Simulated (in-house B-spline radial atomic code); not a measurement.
# Cn⁸⁴⁺: ionisation energy by several methods

How far do functionals differ on the ionisation energy of Cn⁸⁴⁺? Each run solves Cn⁸⁴⁺ and then the next ion ([Ar] 3d9).

Method: scalar-relativistic (X2C), several functionals, spin-polarised; spherical all-electron atom at the radial basis limit. Code: in-house B-spline radial atomic code version 1.

## Step 1: What is computed

```
element       : copernicium (Z = 112)
charge        : +84
electrons     : 28
configuration : [Ar] 3d10
nucleus       : Fermi, rms radius 6.072 fm
```

Outer shells as boxes (Hund's rule):

[Ar] 3d10
```
[Ar] core
3d [↑↓][↑↓][↑↓][↑↓][↑↓]
```

Where spins are not typed, each open shell is filled with up spins first.

The configuration is taken from the isoelectronic series, and need not be the lowest at this charge.

## Step 2: AM05

Input settings:

```ini
Z = 112
electrons = 28.0
configuration = [Ar] 3d10
hamiltonian = x2c
method = am05
spin_polarised = True
nucleus = fermi
rms_radius = 6.071585889341805
mass_number = 285
atomic_mass = 285.177227
speed_of_light = 137.035999084
```

Results of the run (chosen fields of its result record, rounded):

```text
{
  "status": "converged",
  "scf [iteration, energy, orbital gradient]": [
    [1, -39268.0039596, 13.7],
    [2, -39380.5671098, 1.6],
    [3, -39382.015085, 0.699],
    [4, -39382.2929349, 0.305],
    [5, -39382.3574399, 0.0385],
    [6, -39382.3585053, 0.000108],
    [7, -39382.3585053, 4.98e-07]
  ],
  "energy [hartree]": {"total": -39382.3585053, "kinetic": 58728.9125026, "nuclear": -102561.837177, "coulomb": 4885.55919633, "xc": -434.993027012},
  "orbitals [hartree, bohr; up spins, the down spins are equal]": [
    ["name", "occ", "eps", "<r>", "<r^2>", "<1/r>", "r_max"],
    ["1s up", 1.0, -7253.6702, 0.0087577, 0.00011712, 233.74, 0.0041202],
    ["2s up", 1.0, -1662.6514, 0.03984, 0.0019611, 58.755, 0.033989],
    ["2p up", 3.0, -1327.9083, 0.040153, 0.0020047, 33.005, 0.030496],
    ["3s up", 1.0, -605.56437, 0.10476, 0.012732, 20.047, 0.098547],
    ["3p up", 3.0, -514.19299, 0.11217, 0.014715, 13.294, 0.10517],
    ["3d up", 5.0, -453.98054, 0.1043, 0.012629, 11.417, 0.087244]
  ],
  "sum_r [bohr^k]": {"-1": 1017.044, "1": 2.263626, "2": 0.2562296},
  "ionisation_energy [hartree]": 457.984479
}
```

Run time: 0.16 s. Hardware: 1 thread, shared host.

The run also solves the next ion with the same method; the record keeps the difference, ionisation_energy.

## Step 3: PW91

The settings differ from step 2 so:

```diff
@@ -4,3 +4,3 @@
 hamiltonian = x2c
-method = am05
+method = pw91,pw91
 spin_polarised = True
```

From the record:

```text
{
  "status": "converged",
  "scf [iteration, energy, orbital gradient]": [
    [1, -39293.9079374, 13.7],
    [2, -39406.9781353, 1.57],
    [3, -39408.4260254, 0.683],
    [4, -39408.7039707, 0.298],
    [5, -39408.768495, 0.0376],
    [6, -39408.7695626, 9.3e-05],
    [7, -39408.7695626, 5.63e-07]
  ],
  "energy [hartree]": {"total": -39408.7695626, "kinetic": 58811.6853276, "nuclear": -102645.783257, "coulomb": 4886.99247177, "xc": -461.664105293},
  "orbitals [hartree, bohr; up spins, the down spins are equal]": [
    ["name", "occ", "eps", "<r>"],
    ["1s up", 1.0, -7260.4911, 0.008749],
    ["2s up", 1.0, -1664.0241, 0.039809],
    ["2p up", 3.0, -1328.3497, 0.04014],
    ["3s up", 1.0, -605.99124, 0.1047],
    ["3p up", 3.0, -514.38064, 0.11214],
    ["3d up", 5.0, -454.07254, 0.1043]
  ],
  "sum_r [bohr^k]": {"-1": 1018.029, "1": 2.263237, "2": 0.2561679},
  "ionisation_energy [hartree]": 458.076172
}
```

Wall time 0.16 s (1 thread, shared host).

## Step 4: exchange-only LDA

The settings differ from step 3 so:

```diff
@@ -4,3 +4,3 @@
 hamiltonian = x2c
-method = pw91,pw91
+method = lda,
 spin_polarised = True
```

From the record:

```text
{
  "status": "converged",
  "scf [iteration, energy, orbital gradient]": [
    [1, -39259.5455692, 13.7],
    [2, -39372.005455, 1.61],
    [3, -39373.4726308, 0.702],
    [4, -39373.7535824, 0.306],
    [5, -39373.8186084, 0.039],
    [6, -39373.8197001, 0.000106],
    [7, -39373.8197001, 4.96e-07]
  ],
  "energy [hartree]": {"total": -39373.8197001, "kinetic": 58707.1512215, "nuclear": -102539.801689, "coulomb": 4885.22506957, "xc": -426.394301902},
  "orbitals [hartree, bohr; up spins, the down spins are equal]": [
    ["name", "occ", "eps", "<r>"],
    ["1s up", 1.0, -7252.917, 0.0087596],
    ["2s up", 1.0, -1662.2996, 0.039846],
    ["2p up", 3.0, -1327.833, 0.040151],
    ["3s up", 1.0, -605.33273, 0.10478],
    ["3p up", 3.0, -514.04501, 0.11218],
    ["3d up", 5.0, -453.83594, 0.10431]
  ],
  "sum_r [bohr^k]": {"-1": 1016.764, "1": 2.263848, "2": 0.2562982},
  "ionisation_energy [hartree]": 457.839348
}
```

It took 0.14 s on 1 thread, shared host.

## Step 5: The ladder

| method | rung | total energy (hartree) | ΔSCF (eV) | −ε highest (eV) |
| --- | --- | --- | --- | --- |
| exchange-only LDA | LDA | -39373.8197 | 12458.4 | 12349.5 (3d up) |
| AM05 | GGA | -39382.3585 | 12462.4 | 12353.4 (3d up) |
| PW91 | GGA | -39408.7696 | 12464.9 | 12355.9 (3d up) |

What this shows: For the ionisation energy the methods span 6.4 eV, from exchange-only LDA (12458.4 eV) to PW91 (12464.9 eV), which is 0.052 % of the mean. No tabulated value is at hand. Relativistic terms that a run leaves out are large in so heavy an atom.

Members of this set that are not shown: 1 did not converge; 3 used exact exchange with fractional occupations of an open shell, which is unsound here.

What each method cost (CPU seconds, one thread, shared host; runs marked * also made radial tables):

| method | CPU time |
| --- | --- |
| exchange-only LDA | 0.14 s |
| AM05 | 0.16 s |
| PW91 | 0.16 s |
